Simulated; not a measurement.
# CH2BNO, SMILES BOC#N: a geometry optimisation

Computed with the program's Python interface.

The cells in order, each with its output:

In [1]:
```python
import itertools

import dft as az
from ase.data import atomic_numbers, covalent_radii
import numpy as np
```

In [2]:
```python
BASIS_SET = '6-31G*'
FUNCTIONAL = 'pbe'
```

In [3]:
```python
GEOMETRY = '''
B    -0.55030    0.78560   -0.14400
O     0.36720    0.12370    0.71810
C     0.83540   -1.09390    0.34880
N     1.36380   -2.11970    0.05790
H    -0.95390    0.33840   -1.19120
H    -1.02000    1.90190    0.16420
'''
```

In [4]:
```python
geometry = az.Crystal.molecule()
for line in GEOMETRY.strip().splitlines():
    symbol, *xyz = line.split()
    geometry = geometry.atom(symbol, [float(v) for v in xyz])
```

In [5]:
```python
model = geometry.calculation()
model = model.basis(gaussian=BASIS_SET)
model = model.functional(FUNCTIONAL)
symbols = [site.symbol for site in geometry.cartesian_sites]
start = np.array([site.position_ang for site in geometry.cartesian_sites], dtype=float)
def progress(event):
    if event['event'] == 'relax_step':
        row = event['data']
        print(f'step {row["step"]:3d}  E = {row["lagrangian_ev"]:.6f} eV  largest force component {row["allowed_force_max_ev_ang"]:.4f} eV/A')
```

In [6]:
```python
data = model.relax(force_tolerance=0.02).session().plan().execute(on_event=progress).report
end = np.array(data['positions_ang'])
```
```text
step   1  E = -5275.552148 eV  largest force component 1.1402 eV/A
step   2  E = -5275.714251 eV  largest force component 0.7883 eV/A
step   3  E = -5275.719257 eV  largest force component 0.4417 eV/A
step   4  E = -5275.724107 eV  largest force component 0.8771 eV/A
step   5  E = -5275.743360 eV  largest force component 0.0870 eV/A
step   6  E = -5275.743956 eV  largest force component 0.0532 eV/A
step   7  E = -5275.744482 eV  largest force component 0.0043 eV/A
```

In [7]:
```python
print('reference energy %16.6f eV' % data['reference_energy_ev'])
print('total energy     %16.6f eV' % data['free_energy_ev'])
print('occupied orbitals outside the frozen core (up, down):', data['n_occupied'], ' frozen:', data['n_frozen'], ' virtual:', data['n_virtual'])
```
```text
reference energy     -5275.744502 eV
total energy         -5275.744502 eV
occupied orbitals outside the frozen core (up, down): [14, 14]  frozen: 0  virtual: [50, 50]
```

In [8]:
```python
# pairs closer than 1.2 times the sum of covalent radii, before or after
radius = [covalent_radii[atomic_numbers[s]] for s in symbols]
span = lambda where, i, j: np.linalg.norm(where[i] - where[j])
bonded = [(i, j) for i, j in itertools.combinations(range(len(symbols)), 2) if min(span(start, i, j), span(end, i, j)) < 1.2 * (radius[i] + radius[j])]
print('pair        before    after (A)')
for i, j in bonded:
    print(f'{symbols[i]}{i}-{symbols[j]}{j}'.ljust(10), f'{span(start, i, j):8.4f} {span(end, i, j):8.4f}')
```
```text
pair        before    after (A)
B0-O1        1.4224   1.3941
B0-H4        1.2081   1.1996
B0-H5        1.2497   1.1974
O1-C2        1.3558   1.3090
C2-N3        1.1900   1.1773
```

In [9]:
```python
charges = data['charge_distribution']
dipole = np.array(charges['dipole_moment_e_ang']) * 4.803205
print('dipole (D): {:.3f} {:.3f} {:.3f}, length {:.3f}'.format(*dipole, np.linalg.norm(dipole)))
print('atom  Mulliken   Lowdin')
for symbol, m, l in zip(symbols, charges['mulliken_charges_e'], charges['lowdin_charges_e']):
    print(f'{symbol:4s} {m:9.3f} {l:8.3f}')
```
```text
dipole (D): -1.563 2.513 -0.070, length 2.961
atom  Mulliken   Lowdin
B        0.154   -0.108
O       -0.310    0.210
C        0.509   -0.159
N       -0.387   -0.001
H        0.019    0.031
H        0.014    0.028
```

What to keep in mind:
- Total energies depend on the basis set; only differences at equal settings carry meaning.
- The end point is the stationary point reached from this start; no frequency run checks that it is a minimum, and the basis set is modest.
- The Löwdin charges here are taken after orthogonalising the functions within each atom; they differ from plain Löwdin charges, and their signs can be unphysical.
- Hardware and time: 9.7 s on 1 thread of AMD EPYC 7B13 (Zen 3) (shared host), peak memory 0.23 GiB.
